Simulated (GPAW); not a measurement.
Crystal: MoI.

```xyz
2
Lattice="0.0000 3.1789 3.1789 3.1789 0.0000 3.1789 3.1789 3.1789 0.0000" Properties=species:S:1:pos:R:3 pbc="T T T"
Mo    0.0000    0.0000    0.0000
I     4.7683    4.7683    4.7683
```

The cell was built by a generator and needn't be a form met in nature.

```yaml
Program: GPAW 26.7.0
Task: relaxation of cell and atoms
Functional: PBE
Potentials_or_basis: GPAW PAW data sets (gpaw-data 1.2.1)
Cutoff: 600 eV
Basis: pw
k_mesh: 7 × 7 × 7
Occupations: fermi-dirac, width 0.05 eV
Spin: no spin polarisation
Hubbard_terms: Mo d U = 2 eV
```

At the start: pressure -3.6 GPa; volume 32.12 Å³/atom.

Task: Where does the relaxation end?

Result: Over 4 steps the energy falls by 28.4 meV/atom and the volume is 29.84 Å³/atom (-7.1 %); space group F-43m (No. 216, to 0.05 Å).

Step by step:
```csv
step,energy change (eV),largest force (eV/Å),pressure (GPa),volume (Å³)
1,0.0000,0.0000,-3.62,64.25
2,-0.0206,0.0000,-2.99,63.25
3,-0.0561,0.0000,0.51,59.13
4,-0.0568,0.0000,-0.05,59.68
```

Final structure:
```
CELL_PARAMETERS angstrom
0.00000 3.10163 3.10163
3.10163 0.00000 3.10163
3.10163 3.10163 0.00000
ATOMIC_POSITIONS crystal
Mo 0.00000 0.00000 0.00000
I 0.75000 0.75000 0.75000
```

Caveat: the real-space grid changes only in steps as the cell moves; an odd number of electrons without spin polarisation forces a metal; a magnetic or distorted state may lie lower; U without spin polarisation on a metal has little footing.

The PBE+U cell relaxation behind this (2 atoms in its input) took 76 s of wall time on one thread of Arm Neoverse V1. The host was shared, so the time is rough.
